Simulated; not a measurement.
**Bk⁴⁺ in [Rn] 5f6.75 6d0.25: an all-electron calculation**

Aim: the levels, the sizes of the orbitals and the parts of the energy of the berkelium ion Bk4+.

Program: a radial shooting solver on a logarithmic mesh, Libxc functionals. Level of theory: non-relativistic Kohn-Sham, LDA (Slater exchange, VWN5 correlation), spin-unpolarised, spherical densities, point nucleus. These are calculated values, not measurements, unless marked.

## 1. The system

| Property | Result |
| --- | --- |
| element | berkelium (Z = 97) |
| charge | +4 |
| electrons | 93 |
| configuration | [Rn] 5f6.75 6d0.25 |

In the logs a row gives level, spin channel, occupation and eigenvalue; Etot, Ekin, Encl (electron-nucleus), Eh (Hartree) and Exc are energies, all in hartree; err is the last residual, it the number of iterations.

## 2. The calculation

The run's settings:

```text
Z 97
configuration [Rn] 5f6.75 6d0.25 7s0 7p0 6f0 7d0
relativity non-relativistic
functional lda,vwn5
spin unpolarised
nucleus point
```

Command:

```
> python run_ks.py task.json out
```

The same process makes all the runs of this session.

The program printed:

```text
1s      1   2.0000       -4120.23458133
2s      1   2.0000        -723.86043354
2p      1   6.0000        -701.83549250
3s      1   2.0000        -186.87074993
3p      1   6.0000        -175.93443632
3d      1  10.0000        -155.43435649
4s      1   2.0000         -49.65289019
4p      1   6.0000         -44.50644557
4d      1  10.0000         -34.86542535
4f      1  14.0000         -21.42048174
5s      1   2.0000         -12.15950913
5p      1   6.0000         -10.08919578
5d      1  10.0000          -6.42195955
5f      1   6.7500          -2.11568667
6s      1   2.0000          -2.89794179
6p      1   6.0000          -2.28001728
6d      1   0.2500          -1.34872201
7s      1   0.0000          -1.06476972
7p      1   0.0000          -0.87990448
6f      1   0.0000          -0.61051739
7d      1   0.0000          -0.60286708
Etot -29090.24175621553
Ekin 29082.664578196294
Encl -68871.38479052996
Eh 11160.91287861715
Exc -462.43442249901113
err 2.0267913136841814e-09
it 15
```

Residual by iteration: 1.6e+01, 7.2e+00, 7.8e-01, 6.2e-01, 4.0e-02, 1.2e-02, 2.7e-03, 3.5e-04, 4.2e-05, 3.1e-05, 1.3e-05, 3.8e-07, 2.6e-08, 2.0e-09, 2.0e-09.

## 3. Shells

From the orbitals of this run (lengths in bohr):

| level | occupation | energy (eV) | <r> | outermost maximum (interpolated) | 90 % within | nodes |
| --- | --- | --- | --- | --- | --- | --- |
| 1s | 2 | -112117 | 0.01559 | 0.0104 | 0.0277 | 0 |
| 2s | 2 | -19697.2 | 0.06511 | 0.0559 | 0.0996 | 1 |
| 2p | 6 | -19097.9 | 0.05486 | 0.0432 | 0.0884 | 0 |
| 3s | 2 | -5085.0 | 0.1615 | 0.151 | 0.235 | 2 |
| 3p | 6 | -4787.4 | 0.1529 | 0.141 | 0.227 | 1 |
| 3d | 10 | -4229.6 | 0.1321 | 0.110 | 0.203 | 0 |
| 4s | 2 | -1351.1 | 0.3414 | 0.326 | 0.485 | 3 |
| 4p | 6 | -1211.1 | 0.3398 | 0.323 | 0.488 | 2 |
| 4d | 10 | -948.74 | 0.3339 | 0.309 | 0.491 | 1 |
| 4f | 14 | -582.88 | 0.3166 | 0.259 | 0.485 | 0 |
| 5s | 2 | -330.88 | 0.6921 | 0.660 | 0.974 | 4 |
| 5p | 6 | -274.54 | 0.7174 | 0.677 | 1.02 | 3 |
| 5d | 10 | -174.75 | 0.7846 | 0.719 | 1.14 | 2 |
| 6s | 2 | -78.857 | 1.501 | 1.39 | 2.12 | 5 |
| 6p | 6 | -62.042 | 1.649 | 1.50 | 2.35 | 4 |
| 5f | 6.75 | -57.571 | 1.032 | 0.842 | 1.59 | 1 |
| 6d | 0.25 | -36.701 | 2.104 | 1.86 | 3.04 | 3 |
| 7s | 0 | -28.974 | 3.130 | 2.98 | 4.36 | 6 |
| 7p | 0 | -23.943 | 3.499 | 3.33 | 4.90 | 5 |
| 6f | 0 | -16.613 | 3.609 | 3.17 | 5.27 | 2 |
| 7d | 0 | -16.405 | 4.515 | 4.33 | 6.36 | 4 |

The radial density on a logarithmic grid:

| r (bohr) | 4πr²ρ (e/bohr) |
| --- | --- |
| 0.000606 | 2.706 |
| 0.000972 | 6.479 |
| 0.00156 | 14.86 |
| 0.00250 | 31.85 |
| 0.00404 | 61.81 |
| 0.00647 | 99.78 |
| 0.0104 | 125.0 |
| 0.0166 | 119.9 |
| 0.0269 | 130.5 |
| 0.0431 | 179.3 |
| 0.0691 | 161.5 |
| 0.111 | 177.2 |
| 0.179 | 130.3 |
| 0.287 | 135.6 |
| 0.460 | 54.59 |
| 0.738 | 43.07 |
| 1.19 | 15.78 |
| 1.91 | 5.686 |
| 3.06 | 0.3353 |

Electron localisation function: r (bohr), ELF and a bar.

```
 0.000517  1.00 ##############################
 0.000828  1.00 ##############################
  0.00133  1.00 ##############################
  0.00215  1.00 ##############################
  0.00344  1.00 ##############################
  0.00551  0.99 ##############################
  0.00884  0.96 #############################
   0.0143  0.69 #####################
   0.0229  0.34 ##########
   0.0367  0.64 ###################
   0.0589  0.58 #################
   0.0951  0.47 ##############
    0.153  0.58 #################
    0.245  0.52 ################
    0.392  0.54 ################
    0.634  0.60 ##################
     1.02  0.39 ############
     1.63  0.62 ###################
     2.61  0.31 #########
```

Radial Coulomb (F) and exchange (G) integrals, eV:

| integral | shells | value |
| --- | --- | --- |
| F0 | 6d, 6d | 11.642 |
| F2 | 6d, 6d | 6.366 |
| F4 | 6d, 6d | 4.327 |
| F0 | 6d, 5f | 14.185 |
| F2 | 6d, 5f | 4.690 |
| F4 | 6d, 5f | 2.461 |
| G1 | 6d, 5f | 2.039 |
| G3 | 6d, 5f | 1.727 |
| G5 | 6d, 5f | 1.362 |
| F0 | 6d, 6p | 12.879 |

X-ray form factor f at sin θ/λ (1/Å): 0.05: 92.11, 0.15: 85.90, 0.25: 76.87, 0.4: 64.39, 0.6: 52.27, 1: 36.85, 1.5: 25.62.

## 4. Results

| quantity | value |
| --- | --- |
| total energy | -29090.2418 hartree |
| exchange-correlation share of it | 1.59 % |
| −T/E | 0.9997 |
| highest occupied level | 6d, -36.701 eV |
| most extended occupied level | 6d, <r> = 2.10 bohr |
| radius at density 0.001 e/bohr³ | 3.36 bohr |
| maxima of the radial density | 5 |

**Reading.** 6 principal shells are occupied and 5 maxima appear in the radial density; where shells overlap, one shows as a shoulder or not at all. The ratio −T/E is 0.9997; for a non-relativistic Coulomb system it is 1 up to the kinetic part of correlation. This is not the tabulated ground configuration, so its levels and sizes aren't those of the ground state, and no measured value stands beside it.

The run behind this took 0.22 s of wall time on one thread (processor not recorded).
